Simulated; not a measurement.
# CaRu7: one candidate of a structure search, part 2 of 3

Where does this trial cell of CaRu7 go when cell and atoms are let free?

DFT PBE, scalar-relativistic, plane waves, PAW. The steps go on from the part before.

## Step 3: Rough relaxation on the coarse mesh

File input.yaml:

```yaml
crystal:
  lattice:
    - [5.86576488, 0.0, 0.0]
    - [-2.93288244, 5.0799014, 0.0]
    - [0.0, 0.0, 4.67885301]
  atoms:
    - { symbol: Ca, position: [0.0, 0.0, 0.5] }
    - { symbol: Ru, position: [0.77457389, 0.22542611, 0.0] }
    - { symbol: Ru, position: [0.77457389, 0.54914778, 0.0] }
    - { symbol: Ru, position: [0.45085222, 0.22542611, 0.0] }
    - { symbol: Ru, position: [0.22542611, 0.77457389, 0.0] }
    - { symbol: Ru, position: [0.22542611, 0.45085222, 0.0] }
    - { symbol: Ru, position: [0.54914778, 0.77457389, 0.0] }
    - { symbol: Ru, position: [0.0, 0.0, 0.0] }
basis:
  ecutwfc: 420
kpoints:
  mp_grid: { grid: [3, 3, 4] }
hamiltonian:
  xc: pbe
scf:
  occupations: { method: gaussian, width: 0.1 }
  lower_state_search: "off"
output:
  forces: true
  stress: true
  eigenvalues: true
relax:
  adjacent_minimum: "off"
  f_tol: 0.04
  max_steps: 70
  cell: { stress_tol: 0.4 }
```

Run with:

```
$ dft run input.yaml --threads 1 --pin off --max-ram 2560MiB --backend cpu --events-out ev --progress --plain --runs-dir out
```

What it wrote:

```text
Warning: RAYON_NUM_THREADS=1 ignored (pool sized by the plan → 1); use --threads N
Engine: dft, x86_64-unknown-linux-gnu
Pseudopotentials: kind: paw
Pseudopotential: Ca, paw, valence charge 10, recommended cutoff 420 eV (normal), Ca.paw
Pseudopotential: Ru, paw, valence charge 16, recommended cutoff 420 eV (normal), Ru.paw
Functional definition: PBE
  parameter kappa = 0.804
  parameter beta = 0.06672455060314922
  exchange = pbe_x(kappa = kappa, mu = beta*pi^2/3)
  correlation = pbe_c(beta = beta)
Crystal: 8 atoms, lattice volume = 139.418 Å³
Basis set: ecut = 420 eV, 2739 PW (Γ), exchange–correlation on 80×80×64 points (8 copies of the dense FFT grid, shifted against one another)
Bands: 74, of which v1, the nominal top of the filled ones, is band 61 counted from 1 (60 counted from 0)
Symmetry: 24 space group operations
Space group: P6/mmm (ITA 191), of the structure as read, at distance tolerance 5.2e-5 Å
k-points: 9 of 36
Non-local potential: Ca, projectors of the file, l = 0: 3, l = 1: 2, l = 2: 2
Non-local potential: Ru, projectors of the file, l = 0: 3, l = 1: 2, l = 2: 2, l = 3: 1
PAW form: soft (Blöchl's): semilocal exchange-correlation on the pseudo side does not see the compensation charge
PAW one-centre angular grid: Ca, 110 points (default); XC on 64 Gauss nodes
PAW one-centre angular grid: Ru, 590 points (default); XC on 64 Gauss nodes
Initial density: superposition of atomic densities (neutral atoms: chi_scale 0, normalization atom), corrected by the library's trained network
Initial wavefunctions: pseudopotential atomic-orbital guess
Functional: x = pbe(κ = 0.804, μ = 0.2195149727645171), c = pbe(β = 0.06672455060314922)
SCF iter   1: F=—  HF=-42931.028435 eV  |F-HF|=—  |Δ(HF+E_count)|=         —  Δρ=2.49e-2  dr2=3.31e-1  ethr=1.77e-3  ⟨swp⟩=7.1  Hψ=3002  notcnv=0  defer=3
preconditioner: auto → LDOS  [metal: Δε(μ)=0.079 eV  Ē_g=8.390 eV  σ=0.100 eV  W_gap=0.39  n_scr=44 (ndim 8)  ℏωp=25.2 eV  f_vac=0.170  D(μ)=8.96/eV (n_scr^D=82)  β→1.0]
SCF iter   2: F=—  HF=-42931.008590 eV  |F-HF|=—  |Δ(HF+E_count)|=   1.98e-2  Δρ=1.17e-2  dr2=1.09e-1  ethr=2.71e-4  ⟨swp⟩=2.2  Hψ=1404  notcnv=0  defer=38
SCF iter   3: F=—  HF=-42930.969619 eV  |F-HF|=—  |Δ(HF+E_count)|=   3.90e-2  Δρ=2.37e-3  dr2=6.74e-3  ethr=8.95e-5  ⟨swp⟩=2.0  Hψ=1203  notcnv=0  defer=38
SCF iter   4: F=—  HF=-42930.968956 eV  |F-HF|=—  |Δ(HF+E_count)|=   6.64e-4  Δρ=7.72e-4  dr2=1.19e-3  ethr=5.53e-6  ⟨swp⟩=2.4  Hψ=1159  notcnv=0  defer=38
SCF iter   5: F=—  HF=-42930.968849 eV  |F-HF|=—  |Δ(HF+E_count)|=   1.07e-4  Δρ=2.61e-4  dr2=8.83e-5  ethr=9.78e-7  ⟨swp⟩=2.0  Hψ=983  notcnv=0  defer=38
SCF iter   6: F=—  HF=-42930.968937 eV  |F-HF|=—  |Δ(HF+E_count)|=   8.84e-5  Δρ=6.21e-5  dr2=7.46e-6  ethr=7.24e-8  ⟨swp⟩=2.3  Hψ=1105  notcnv=0  defer=38
SCF iter   7: F=—  HF=-42930.968941 eV  |F-HF|=—  |Δ(HF+E_count)|=   3.58e-6  Δρ=1.55e-5  dr2=4.12e-7  ethr=6.11e-9  ⟨swp⟩=2.0  Hψ=989  notcnv=0  defer=38
SCF iter   8: F=-42930.968941 eV  HF=-42930.968941 eV  |F-HF|=4.16e-8  |Δ(HF+E_count)|=   1.88e-7  Δρ=4.50e-6  dr2=5.80e-8  ethr=8.20e-11  ⟨swp⟩=11.1  Hψ=3175  notcnv=0
SCF 1 converged in 8 iterations: F = -42930.968941 eV  dr2 = 5.80e-8
relax step   1: F+E_penalty+E_count = -42930.96894094 eV  Δ(F+E_penalty+E_count) = +0.000e0 eV  max|allowed force component| = 2.405e1 eV/Å  Δτ_max = 0.0000 Å  P = +134.416 GPa  Ω = 139.418 Å³  (8 SCF iters, dr2 threshold 1.00e-7 eV, accepted)
Crystal: 8 atoms, lattice volume = 154.868 Å³
Basis set: ecut = 420 eV, 3009 PW (Γ), exchange–correlation on 80×80×64 points (8 copies of the dense FFT grid, shifted against one another)
Initial density: handed on by an earlier stage of this run
Initial wavefunctions: those handed on with the density
iter 1 solved again at ethr=4.46e-4 eV; its pass at ethr=3.10e-3 eV (dr2=5.44e-1 eV) is discarded
SCF iter   1: F=—  HF=-42948.932709 eV  |F-HF|=—  |Δ(HF+E_count)|=         —  Δρ=2.64e-2  dr2=5.40e-1  ethr=4.46e-4  ⟨swp⟩=1.3  Hψ=3518  notcnv=0
preconditioner: auto → LDOS  [metal: Δε(μ)=0.098 eV  Ē_g=7.215 eV  σ=0.100 eV  W_gap=0.44  n_scr=44 (ndim 8)  ℏωp=23.9 eV  f_vac=0.178  D(μ)=5.29/eV (n_scr^D=44)  β→1.0]
SCF iter   2: F=—  HF=-42948.906880 eV  |F-HF|=—  |Δ(HF+E_count)|=   2.58e-2  Δρ=1.14e-2  dr2=1.56e-1  ethr=4.43e-4  ⟨swp⟩=3.2  Hψ=1310  notcnv=0
SCF iter   3: F=—  HF=-42948.857621 eV  |F-HF|=—  |Δ(HF+E_count)|=   4.93e-2  Δρ=3.24e-3  dr2=3.69e-2  ethr=1.28e-4  ⟨swp⟩=2.1  Hψ=1294  notcnv=0  defer=26
SCF iter   4: F=—  HF=-42948.851048 eV  |F-HF|=—  |Δ(HF+E_count)|=   6.57e-3  Δρ=7.31e-4  dr2=1.26e-3  ethr=3.02e-5  ⟨swp⟩=2.1  Hψ=952  notcnv=0  defer=27
SCF iter   5: F=—  HF=-42948.850981 eV  |F-HF|=—  |Δ(HF+E_count)|=   6.68e-5  Δρ=1.94e-4  dr2=4.15e-5  ethr=1.03e-6  ⟨swp⟩=2.0  Hψ=1128  notcnv=0  defer=27
SCF iter   6: F=—  HF=-42948.851128 eV  |F-HF|=—  |Δ(HF+E_count)|=   1.47e-4  Δρ=4.45e-5  dr2=1.69e-6  ethr=3.40e-8  ⟨swp⟩=2.0  Hψ=979  notcnv=0  defer=27
SCF iter   7: F=-42948.851131 eV  HF=-42948.851131 eV  |F-HF|=3.02e-8  |Δ(HF+E_count)|=   3.30e-6  Δρ=1.13e-5  dr2=2.14e-7  ethr=6.56e-10  ⟨swp⟩=10.8  Hψ=3069  notcnv=0
SCF 2 converged in 7 iterations: F = -42948.851131 eV  dr2 = 2.14e-7
relax step   2: F+E_penalty+E_count = -42948.85113088 eV  Δ(F+E_penalty+E_count) = -1.788e1 eV  max|allowed force component| = 6.723e-1 eV/Å  Δτ_max = 0.1091 Å  P = +57.975 GPa  Ω = 154.868 Å³  energy of the carried Pulay correction = -1.127e-2 eV  (7 SCF iters, dr2 threshold 8.00e-7 eV, accepted)
Crystal: 8 atoms, lattice volume = 173.672 Å³
Basis set: ecut = 420 eV, 3425 PW (Γ), exchange–correlation on 80×80×64 points (8 copies of the dense FFT grid, shifted against one another)
iter 1 solved again at ethr=1.21e-3 eV; its pass at ethr=3.10e-3 eV (dr2=1.48e0 eV) is discarded
SCF iter   1: F=—  HF=-42953.559410 eV  |F-HF|=—  |Δ(HF+E_count)|=         —  Δρ=1.67e-2  dr2=1.48e0  ethr=1.21e-3  ⟨swp⟩=1.0  Hψ=3129  notcnv=0
preconditioner: auto → LDOS  [metal: Δε(μ)=0.050 eV  Ē_g=6.629 eV  σ=0.100 eV  W_gap=0.26  n_scr=46 (ndim 8)  ℏωp=22.5 eV  f_vac=0.201  D(μ)=7.28/eV (n_scr^D=58)  β→1.0]
SCF iter   2: F=—  HF=-42953.502507 eV  |F-HF|=—  |Δ(HF+E_count)|=   5.69e-2  Δρ=1.27e-2  dr2=7.56e-1  ethr=1.21e-3  ⟨swp⟩=2.9  Hψ=1265  notcnv=0  defer=7
SCF iter   3: F=—  HF=-42953.412496 eV  |F-HF|=—  |Δ(HF+E_count)|=   9.00e-2  Δρ=2.10e-3  dr2=1.74e-2  ethr=6.20e-4  ⟨swp⟩=2.3  Hψ=1067  notcnv=0  defer=33
SCF iter   4: F=—  HF=-42953.409093 eV  |F-HF|=—  |Δ(HF+E_count)|=   3.40e-3  Δρ=5.78e-4  dr2=7.91e-4  ethr=1.42e-5  ⟨swp⟩=2.0  Hψ=1076  notcnv=0  defer=33
SCF iter   5: F=—  HF=-42953.408700 eV  |F-HF|=—  |Δ(HF+E_count)|=   3.93e-4  Δρ=2.07e-4  dr2=6.13e-5  ethr=6.48e-7  ⟨swp⟩=2.0  Hψ=1038  notcnv=0  defer=33
SCF iter   6: F=—  HF=-42953.408722 eV  |F-HF|=—  |Δ(HF+E_count)|=   2.21e-5  Δρ=4.79e-5  dr2=4.39e-6  ethr=5.03e-8  ⟨swp⟩=2.0  Hψ=865  notcnv=0  defer=33
SCF iter   7: F=—  HF=-42953.408724 eV  |F-HF|=—  |Δ(HF+E_count)|=   1.37e-6  Δρ=1.76e-5  dr2=8.03e-7  ethr=6.56e-10  ⟨swp⟩=11.3  Hψ=3090  notcnv=0
SCF iter   8: F=-42953.408724 eV  HF=-42953.408724 eV  |F-HF|=5.31e-10  |Δ(HF+E_count)|=   3.26e-8  Δρ=5.06e-6  dr2=2.70e-8  ethr=6.56e-10  ⟨swp⟩=4.0  Hψ=2055  notcnv=0
SCF 3 converged in 8 iterations: F = -42953.408724 eV  dr2 = 2.70e-8
relax step   3: F+E_penalty+E_count = -42953.40872380 eV  Δ(F+E_penalty+E_count) = -4.558e0 eV  max|allowed force component| = 4.656e-1 eV/Å  Δτ_max = 0.0001 Å  P = +28.761 GPa  Ω = 173.672 Å³  energy of the carried Pulay correction = -2.349e-2 eV  (8 SCF iters, dr2 threshold 8.00e-7 eV, accepted)
[... from here on, the SCF cycles and remarks between the steps are left out ...]
relax step   4: F+E_penalty+E_count = -42955.55201595 eV  Δ(F+E_penalty+E_count) = -2.143e0 eV  max|allowed force component| = 2.175e-1 eV/Å  Δτ_max = 0.0015 Å  P = +8.573 GPa  Ω = 194.214 Å³  energy of the carried Pulay correction = -3.530e-2 eV  (8 SCF iters, dr2 threshold 8.00e-7 eV, accepted)
relax step   5: F+E_penalty+E_count = -42955.83343401 eV  Δ(F+E_penalty+E_count) = -2.814e-1 eV  max|allowed force component| = 1.051e-1 eV/Å  Δτ_max = 0.0017 Å  P = +0.880 GPa  Ω = 205.854 Å³  energy of the carried Pulay correction = -4.138e-2 eV  (8 SCF iters, dr2 threshold 8.00e-7 eV, accepted)
relax step   6: F+E_penalty+E_count = -42955.83968229 eV  Δ(F+E_penalty+E_count) = -6.248e-3 eV  max|allowed force component| = 6.915e-2 eV/Å  Δτ_max = 0.0006 Å  P = +0.105 GPa  Ω = 206.399 Å³  energy of the carried Pulay correction = -4.165e-2 eV  (5 SCF iters, dr2 threshold 8.00e-7 eV, accepted)
relax step   7: F+E_penalty+E_count = -42955.84041975 eV  Δ(F+E_penalty+E_count) = -7.375e-4 eV  max|allowed force component| = 1.055e-2 eV/Å  Δτ_max = 0.0018 Å  P = +0.017 GPa  Ω = 206.278 Å³  energy of the carried Pulay correction = -4.159e-2 eV  (6 SCF iters, dr2 threshold 2.99e-7 eV, accepted)
relax step   8: F+E_penalty+E_count = -42956.17982110 eV  Δ(F+E_penalty+E_count) = -3.394e-1 eV  max|allowed force component| = 1.318e-2 eV/Å  Δτ_max = 0.0000 Å  P = +3.067 GPa  Ω = 206.278 Å³  stress off target by 3.27e0 GPa  SCF on the basis re-selected at this cell (its energy is not comparable with the rows above)  (8 SCF iters)
relax step   9: F+E_penalty+E_count = -42956.28360262 eV  Δ(F+E_penalty+E_count) = -1.038e-1 eV  max|allowed force component| = 8.475e-3 eV/Å  Δτ_max = 0.0002 Å  P = +0.953 GPa  Ω = 214.214 Å³  energy of the carried Pulay correction = -2.067e-3 eV  (7 SCF iters, dr2 threshold 8.00e-7 eV, accepted)
relax step  10: F+E_penalty+E_count = -42956.29974645 eV  Δ(F+E_penalty+E_count) = -1.614e-2 eV  max|allowed force component| = 3.338e-3 eV/Å  Δτ_max = 0.0001 Å  P = +0.031 GPa  Ω = 218.707 Å³  energy of the carried Pulay correction = -3.668e-3 eV  (7 SCF iters, dr2 threshold 8.00e-7 eV, accepted)
Basis set: ecut = 420 eV, 4279 PW (Γ), exchange–correlation on 96×96×80 points (8 copies of the dense FFT grid, shifted against one another)
iter 1 solved again at ethr=2.23e-7 eV; its pass at ethr=3.10e-3 eV (dr2=2.73e-4 eV) is discarded
SCF iter   1: F=—  HF=-42956.298758 eV  |F-HF|=—  |Δ(HF+E_count)|=         —  Δρ=1.89e-4  dr2=4.29e-6  ethr=2.23e-7  ⟨swp⟩=4.0  Hψ=4529  notcnv=0
preconditioner: auto → LDOS  [metal: Δε(μ)=0.011 eV  Ē_g=5.838 eV  σ=0.100 eV  W_gap=0.06  n_scr=58 (ndim 8)  ℏωp=20.1 eV  f_vac=0.254  D(μ)=10.41/eV (n_scr^D=94)  β→1.0]
SCF iter   2: F=—  HF=-42956.302354 eV  |F-HF|=—  |Δ(HF+E_count)|=   3.60e-3  Δρ=1.99e-5  dr2=1.35e-6  ethr=3.52e-9  ⟨swp⟩=3.0  Hψ=1239  notcnv=0
SCF iter   3: F=—  HF=-42956.302354 eV  |F-HF|=—  |Δ(HF+E_count)|=   5.87e-7  Δρ=1.04e-5  dr2=1.93e-7  ethr=1.11e-9  ⟨swp⟩=2.0  Hψ=929  notcnv=0
SCF iter   4: F=—  HF=-42956.302354 eV  |F-HF|=—  |Δ(HF+E_count)|=   6.61e-7  Δρ=1.54e-6  dr2=5.92e-9  ethr=1.58e-10  ⟨swp⟩=2.0  Hψ=903  notcnv=0
SCF iter   5: F=-42956.302354 eV  HF=-42956.302354 eV  |F-HF|=1.09e-10  |Δ(HF+E_count)|=   2.53e-8  Δρ=6.31e-7  dr2=1.43e-9  ethr=4.20e-12  ⟨swp⟩=7.1  Hψ=2504  notcnv=0
SCF 11 converged in 5 iterations: F = -42956.302354 eV  dr2 = 1.43e-9
relax step  11: F+E_penalty+E_count = -42956.30235447 eV  Δ(F+E_penalty+E_count) = -2.608e-3 eV  max|allowed force component| = 3.352e-3 eV/Å  Δτ_max = 0.0000 Å  P = -0.001 GPa  Ω = 218.707 Å³  stress off target by 1.54e-1 GPa  SCF on the basis re-selected at this cell (its energy is not comparable with the rows above)  (5 SCF iters)
basis re-selected at this cell: Δ(F+E_penalty+E_count) = -2.608e-3 eV, ΔP = -0.032 GPa vs the last step (what re-selecting the basis moved, of the pressure what is left beyond the Pulay correction that the steps carried, after the strain that the cell walked since its last selection, with what the two solves' SCF thresholds leave and, on support functions, any second-order correction that the steps lacked; it is no measure of the basis error at this ecutwfc). The dense FFT grid was sized anew with the basis: this SCF ran on 48×48×40 points, the steps before it on 45×45×36, so part of this shift can come from that change (see relax.cell in the input reference). This SCF's stress stands 1.54e-1 GPa from its target on what of the cell is left free (relax.cell.stress_tol is 4.00e-1 GPa) and its largest allowed force component is 3.35e-3 eV/Å (relax.f_tol is 4.00e-2 eV/Å): within both
SCF converged after 5 iterations
Free energy (F): -42956.302354 eV
Harris-Foulkes:  -42956.302354 eV  (|F-HF|=1.09e-10)
Internal energy: -42956.250319 eV  (E = F + TS)
E sigma→0 (E₀):  -42956.276337 eV
Entropy (-TS):   -0.052035 eV (-6.504 meV/atom)
Fermi energy:    9.098057 eV
--- Per-component energies (eV) ---
  E_band       = -2052.848782
  E_kinetic    = 3880.054242
  E_local      = -21780.685113  (includes V_loc(G=0)·N_el)
  E_nonlocal   = 2482.868445
  E_hartree    = 8411.866383
  E_xc         = -1459.615253
  E_vxc        = -1829.628243  (∫ρ·V_xc dr)
  E_paw        = -25091.315613  (= ΣΔE_a)
  E_vpaw       = -1629.192897  (= ΣTr[D̂ρ^β])
  E_aug_tail   = -0.001168  (compensation charges beyond the density's cutoff)
  E_ewald      = -9399.422242
  E_smearing   = -0.052035  (= −TS)
  E_closure    = -0.000000  (closes the sum)
  Σ components = -42956.302354   (vs F -42956.302354, Δ=0.00e0)
--- Forces (eV/Å), atoms counted from 1 ---
  atom   1  Ca     0.00000000     0.00000000     0.00000000
  atom   2  Ru     0.00290261    -0.00167583     0.00000000
  atom   3  Ru     0.00000000     0.00335165     0.00000000
  atom   4  Ru    -0.00290261    -0.00167583     0.00000000
  atom   5  Ru    -0.00290261     0.00167583    -0.00000000
  atom   6  Ru     0.00000000    -0.00335165    -0.00000000
  atom   7  Ru     0.00290261     0.00167583    -0.00000000
  atom   8  Ru     0.00000000    -0.00000000     0.00000000
  max |Σ_I F_I| component: 2.78e-17 eV/Å
--- Stress (GPa, compression-positive) ---
       -0.078395       0.000000       0.000000
        0.000000      -0.078395       0.000000
        0.000000       0.000000       0.154211
  P = ⅓ Tr σ = -0.0009 GPa (-0.009 kbar)
--- Band table (eV; the first three rows and the last of 9) ---
  k-point 0: bands = ["-63.6700", "-63.5165", "-63.4613", "-63.4613", "-63.3952", "-63.3952", "-63.2651", "-34.5192", "-34.1721", "-34.1525", "-34.1525", "-33.8599", "-33.8599", "-33.6656", "-33.4115", "-33.3965", "-33.3965", "-33.3824", "-33.3824", "-33.2717", "-33.2317", "-33.2317", "-33.1757", "-33.1757", "-33.1277", "-32.8924", "-32.8924", "-32.8614", "-31.9182", "-12.9573", "-12.9573", "-12.8398", "2.7806", "3.6946", "4.5636", "4.5636", "5.2097", "5.3066", "5.3066", "5.3447", "5.5836", "5.5836", "5.9487", "6.3314", "6.3314", "6.4124", "6.6124", "6.6124", "7.1622", "7.5789", "7.6509", "7.6961", "7.6961", "8.1849", "8.1849", "8.2994", "8.4795", "8.4795", "8.4906", "8.4906", "8.8521", "8.8521", "8.9417", "8.9417", "9.8687", "10.2964", "10.4008", "10.4008", "10.4265", "11.4885", "11.4885", "12.3110", "12.7457", "12.7457"]
  k-point 1: bands = ["-63.6700", "-63.5165", "-63.4613", "-63.4613", "-63.3952", "-63.3952", "-63.2651", "-34.5192", "-34.1721", "-34.1525", "-34.1525", "-33.8599", "-33.8599", "-33.6656", "-33.4122", "-33.3965", "-33.3965", "-33.3824", "-33.3824", "-33.2717", "-33.2318", "-33.2318", "-33.1757", "-33.1757", "-33.1343", "-32.8924", "-32.8924", "-32.8614", "-31.9090", "-12.9578", "-12.9578", "-12.8565", "2.7970", "3.7110", "4.5652", "4.5652", "5.1584", "5.3027", "5.3027", "5.3459", "5.6304", "5.6304", "6.2770", "6.2999", "6.2999", "6.3952", "6.6139", "6.6139", "7.1633", "7.5736", "7.6857", "7.6857", "7.9666", "8.1985", "8.1985", "8.3800", "8.4894", "8.4894", "8.5616", "8.5616", "8.9125", "8.9125", "8.9994", "8.9994", "9.3000", "9.9925", "10.4057", "10.4057", "10.4262", "11.3310", "11.3310", "12.4357", "12.7106", "12.7106"]
  k-point 2: bands = ["-63.6700", "-63.5165", "-63.4613", "-63.4613", "-63.3952", "-63.3952", "-63.2651", "-34.5192", "-34.1721", "-34.1525", "-34.1525", "-33.8599", "-33.8599", "-33.6656", "-33.4128", "-33.3965", "-33.3965", "-33.3824", "-33.3824", "-33.2717", "-33.2317", "-33.2317", "-33.1757", "-33.1757", "-33.1408", "-32.8924", "-32.8924", "-32.8614", "-31.8999", "-12.9582", "-12.9582", "-12.8731", "2.8122", "3.7271", "4.5669", "4.5669", "5.1205", "5.2996", "5.2996", "5.3471", "5.6774", "5.6774", "6.2704", "6.2704", "6.3789", "6.6151", "6.6151", "6.7612", "7.1645", "7.5683", "7.6751", "7.6751", "8.2095", "8.2095", "8.3535", "8.3754", "8.4626", "8.5220", "8.5220", "8.6142", "8.6142", "8.9127", "8.9127", "9.1296", "9.1296", "10.2354", "10.4128", "10.4128", "10.4260", "11.1723", "11.1723", "12.2840", "12.6271", "12.6531"]
  k-point 8: bands = ["-63.5918", "-63.5918", "-63.5254", "-63.4210", "-63.4210", "-63.3601", "-63.2534", "-34.5021", "-34.5021", "-34.1569", "-33.9827", "-33.9827", "-33.5534", "-33.5098", "-33.4732", "-33.4732", "-33.3383", "-33.3383", "-33.3022", "-33.1969", "-33.1969", "-33.1724", "-33.1724", "-33.1451", "-33.1224", "-33.0473", "-33.0473", "-33.0122", "-31.8999", "-12.9583", "-12.9583", "-12.8731", "3.6263", "3.6263", "3.9193", "5.0912", "5.1918", "5.1918", "5.2019", "5.2019", "5.4303", "5.4303", "5.7934", "6.6158", "6.6319", "6.6319", "6.7520", "7.1267", "7.1267", "7.1708", "7.1708", "7.3879", "7.6377", "7.6377", "7.6474", "8.6302", "8.8301", "8.8301", "9.0206", "9.0954", "9.0954", "9.2969", "9.2969", "9.5336", "9.9197", "9.9197", "10.1026", "10.2580", "10.2580", "10.6172", "11.0773", "11.5918", "11.5918", "12.5268"]
--- Relaxed structure (9 steps of the walk, 9 accepted, 2 SCFs on fresh bases) ---
  F+E_penalty+E_count = -42956.30235447 eV   max|allowed force component| = 3.352e-3 eV/Å   (the final SCF, on the basis selected at the relaxed cell)
  cell:  # Å, volume = 218.7065 Å³
    - [6.739976498019127, -2.9048971565064165e-34, 0.0]
    - [-3.3699882490095634, 5.836990868194641, 0.0]
    - [0.0, 0.0, 5.559226211975658]
  atoms:
    - { symbol: Ca, position: [-4.6238859532343765e-19, 8.265401214429279e-19, 0.5] }
    - { symbol: Ru, position: [0.7858540441211014, 0.2141459558788988, 0.0] }
    - { symbol: Ru, position: [0.7858540441211013, 0.5717080882422023, 0.0] }
    - { symbol: Ru, position: [0.42829191175779757, 0.2141459558788988, 0.0] }
    - { symbol: Ru, position: [0.21414595587889865, 0.785854044121101, 0.0] }
    - { symbol: Ru, position: [0.2141459558788988, 0.4282919117577976, 0.0] }
    - { symbol: Ru, position: [0.5717080882422023, 0.785854044121101, 0.0] }
    - { symbol: Ru, position: [-4.623885953234353e-19, 8.265401214429277e-19, 0.0] }
```

Run time: 81 s. Hardware: 1 thread of Intel Xeon at 2.70GHz, shared host; peak memory 0.54 GiB.

Relaxation path:

```csv
step,energy from step 1 (eV/cell),largest force component (eV/Å),pressure (GPa),volume (Å³)
1,0.0000,24.0522,134.42,139.42
2,-17.8822,0.6723,57.98,154.87
3,-22.4398,0.4656,28.76,173.67
4,-24.5831,0.2175,8.57,194.21
5,-24.8645,0.1051,0.88,205.85
6,-24.8707,0.0691,0.10,206.40
7,-24.8715,0.0105,0.02,206.28
8,-25.2109,0.0132,3.07,206.28
9,-25.3147,0.0085,0.95,214.21
10,-25.3308,0.0033,0.03,218.71
11,-25.3334,0.0034,0.00,218.71
```

Step 1 is the start. Steps 8, 11 each repeat the geometry before them on a plane-wave basis chosen anew, so the energy can jump there without any move.

|  | before | after | change |
| --- | --- | --- | --- |
| a (Å) | 5.866 | 6.740 | +14.9 % |
| b (Å) | 5.866 | 6.740 | +14.9 % |
| c (Å) | 4.679 | 5.559 | +18.8 % |
| volume (Å³/atom) | 17.43 | 27.34 | +56.9 % |
| shortest distance (Å) | 1.899 | 2.410 | +26.9 % |
| space group (0.01 Å) | P6/mmm | P6/mmm | same |

Forces and stress were held to the start's 24 operations: a distortion of lower symmetry was not tested.

(Part 2 of 3 ends here.)
